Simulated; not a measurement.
# TlCu2H6: one candidate of a structure search

The task: take a trial cell of TlCu2H6 to zero force and stress.

Program: an electronic-structure code. Level of theory: DFT PBE, scalar-relativistic, plane waves, PAW. These are calculated values, not measurements.

## (1) The starting structure

The structure is cubic, space group Fm-3m (No. 225). Conventional cell: a = 7.073 Å, b = 7.073 Å, c = 7.073 Å, α = 90.00°, β = 90.00°, γ = 90.00°. Tl (site symmetry m-3m) is surrounded by 12 H at 2.50 Å. Cu (site symmetry -43m) has 6 H at 1.77 Å as nearest neighbours. H (site symmetry mmm) has 2 Cu at 1.77 Å and 2 Tl at 2.50 Å as nearest neighbours.

As a file:

```cif
data_structure
_symmetry_space_group_name_H-M 'P 1'
_symmetry_Int_Tables_number 1
_cell_length_a 5.0011
_cell_length_b 5.0011
_cell_length_c 5.0011
_cell_angle_alpha 60.000
_cell_angle_beta 60.000
_cell_angle_gamma 60.000
_cell_volume 88.45
loop_
_atom_site_label
_atom_site_type_symbol
_atom_site_fract_x
_atom_site_fract_y
_atom_site_fract_z
_atom_site_occupancy
Tl1 Tl 0.50000 0.50000 0.50000 1
Cu1 Cu 0.25000 0.25000 0.25000 1
Cu2 Cu 0.75000 0.75000 0.75000 1
H1 H 0.50000 0.00000 0.00000 1
H2 H 0.00000 0.50000 0.50000 1
H3 H 0.00000 0.50000 0.00000 1
H4 H 0.50000 0.00000 0.50000 1
H5 H 0.00000 0.00000 0.50000 1
H6 H 0.50000 0.50000 0.00000 1
```

Recipe of the guess: random cell by space group and Wyckoff sites (Fm-3m, No. 225). Its size is a rough estimate.

## (2) Probe: one point on a coarse mesh

input.yaml reads:

```yaml
crystal:
  lattice:
    - [0.0, 3.53629568, 3.53629568]
    - [3.53629568, 0.0, 3.53629568]
    - [3.53629568, 3.53629568, 0.0]
  atoms:
    - { symbol: Tl, position: [0.5, 0.5, 0.5] }
    - { symbol: Cu, position: [0.25, 0.25, 0.25] }
    - { symbol: Cu, position: [0.75, 0.75, 0.75] }
    - { symbol: H, position: [0.5, 0.0, 0.0] }
    - { symbol: H, position: [0.0, 0.5, 0.5] }
    - { symbol: H, position: [0.0, 0.5, 0.0] }
    - { symbol: H, position: [0.5, 0.0, 0.5] }
    - { symbol: H, position: [0.0, 0.0, 0.5] }
    - { symbol: H, position: [0.5, 0.5, 0.0] }
basis:
  ecutwfc: 420
kpoints:
  mp_grid: { grid: [4, 4, 4] }
hamiltonian:
  xc: pbe
scf:
  occupations: { method: gaussian, width: 0.1 }
  lower_state_search: "off"
output:
  forces: true
  stress: true
  eigenvalues: true
```

Launch:

```
$ dft run input.yaml --threads 1 --pin off --max-ram 2048MiB --backend cpu --events-out ev --progress --plain --runs-dir out
```

The log of the run, shortened:

```text
[...]
SCF converged after 9 iterations
Free energy (F): -24785.758591 eV
[...]
E sigma→0 (E₀):  -24785.747795 eV
Entropy (-TS):   -0.021591 eV (-2.399 meV/atom)
Fermi energy:    7.008611 eV
[...]
--- Forces (eV/Å), atoms counted from 1 ---
  atom   1  Tl     0.00000000     0.00000000    -0.00000000
  atom   2  Cu    -0.00000000    -0.00000000     0.00000000
  atom   3  Cu    -0.00000000    -0.00000000     0.00000000
  atom   4  H     -0.00000000     0.00000000     0.00000000
  atom   5  H      0.00000000     0.00000000    -0.00000000
  atom   6  H     -0.00000000    -0.00000000    -0.00000000
  atom   7  H     -0.00000000     0.00000000     0.00000000
  atom   8  H     -0.00000000    -0.00000000    -0.00000000
[...]
--- Stress (GPa, compression-positive) ---
        0.513090       0.000000       0.000000
       -0.000000       0.513090       0.000000
        0.000000      -0.000000       0.513090
  P = ⅓ Tr σ = 0.5131 GPa (5.131 kbar)
--- Band table (eV; the first three rows and the last of 8) ---
[...]
```

It took 1.5 s on 1 thread of Intel Xeon Platinum 8488C (Sapphire Rapids), shared host; peak memory 0.41 GiB.

The probe gives pressure 0.5 GPa, largest force 0.00 eV/Å, gap on this mesh none (metal). A cheap, loose relaxation comes first.

## (3) A loose first relaxation

input.yaml: that of step 2 with these lines changed.

```diff
@@ -28 +28,6 @@
   eigenvalues: true
+relax:
+  adjacent_minimum: "off"
+  f_tol: 0.04
+  max_steps: 70
+  cell: { stress_tol: 0.4 }
```

Launch:

```
$ dft run input.yaml --threads 1 --pin off --max-ram 2048MiB --backend cpu --events-out ev --progress --plain --runs-dir out
```

The log of the run, shortened:

```text
Warning: RAYON_NUM_THREADS=1 ignored (pool sized by the plan → 1); use --threads N
[...]
Pseudopotentials: kind: paw
Pseudopotential: Tl, paw, valence charge 13, recommended cutoff 420 eV (normal), Tl.paw
Pseudopotential: Cu, paw, valence charge 19, recommended cutoff 420 eV (normal), Cu.paw
Pseudopotential: H, paw, valence charge 1, recommended cutoff 420 eV (normal), H.paw
Functional definition: PBE
[...]
Crystal: 9 atoms, lattice volume = 88.445 Å³
Basis set: ecut = 420 eV, 1759 PW (Γ), exchange–correlation on 72×72×72 points (8 copies of the dense FFT grid, shifted against one another)
Bands: 38, of which v1, the nominal top of the filled ones, is band 29 counted from 1 (28 counted from 0)
Symmetry: 48 space group operations
Space group: Fm-3m (ITA 225), of the structure as read, at distance tolerance 4.5e-5 Å
k-points: 8 of 64
[...]
  F+E_penalty+E_count = -24785.75975591 eV   max|allowed force component| = 1.794e-17 eV/Å   (the final SCF, on the basis selected at the relaxed cell)
  cell:  # Å, volume = 89.1050 Å³
    - [-1.0190744065791179e-34, 3.545063021802291, 3.545063021802291]
    - [3.545063021802291, -1.2738430082238973e-34, 3.545063021802291]
    - [3.545063021802291, 3.545063021802291, -1.0190744065791179e-34]
  atoms:
    - { symbol: Tl, position: [0.49999999999999994, 0.49999999999999994, 0.49999999999999994] }
    - { symbol: Cu, position: [0.24999999999999997, 0.24999999999999997, 0.24999999999999997] }
    - { symbol: Cu, position: [0.75, 0.75, 0.75] }
    - { symbol: H, position: [0.49999999999999994, 0.0, 0.0] }
    - { symbol: H, position: [0.0, 0.49999999999999994, 0.4999999999999999] }
    - { symbol: H, position: [0.0, 0.49999999999999994, 0.0] }
    - { symbol: H, position: [0.49999999999999994, 0.0, 0.4999999999999999] }
    - { symbol: H, position: [-2.757822887795707e-35, -2.757822887795707e-35, 0.49999999999999994] }
    - { symbol: H, position: [0.49999999999999994, 0.49999999999999994, 0.0] }
```

Run time: 4.5 s. Hardware: 1 thread of Intel Xeon Platinum 8488C (Sapphire Rapids), shared host; peak memory 0.42 GiB.

Step by step:

| step | energy from step 1 (eV/cell) | largest force component (eV/Å) | pressure (GPa) | volume (Å³) |
| --- | --- | --- | --- | --- |
| 1 | 0.0000 | 0.0000 | 0.51 | 88.45 |
| 2 | -0.0003 | 0.0000 | 0.00 | 89.10 |
| 3 | -0.0012 | 0.0000 | 0.01 | 89.10 |

Step 1 is the start. Step 3 repeats the geometry before it on a plane-wave basis chosen anew for that cell, so its energy need not be comparable with the rows above.

Lengths and angles in the start's conventional setting:

|  | before | after | change |
| --- | --- | --- | --- |
| a (Å) | 7.073 | 7.090 | +0.2 % |
| b (Å) | 7.073 | 7.090 | +0.2 % |
| c (Å) | 7.073 | 7.090 | +0.2 % |
| volume (Å³/atom) | 9.83 | 9.90 | +0.7 % |
| shortest distance (Å) | 1.768 | 1.773 | +0.2 % |
| space group (0.01 Å) | Fm-3m | Fm-3m | same |

The run keeps the 48 symmetry operations of the start, so it could not have lowered the symmetry.

(Continued in part 2 of 2.)
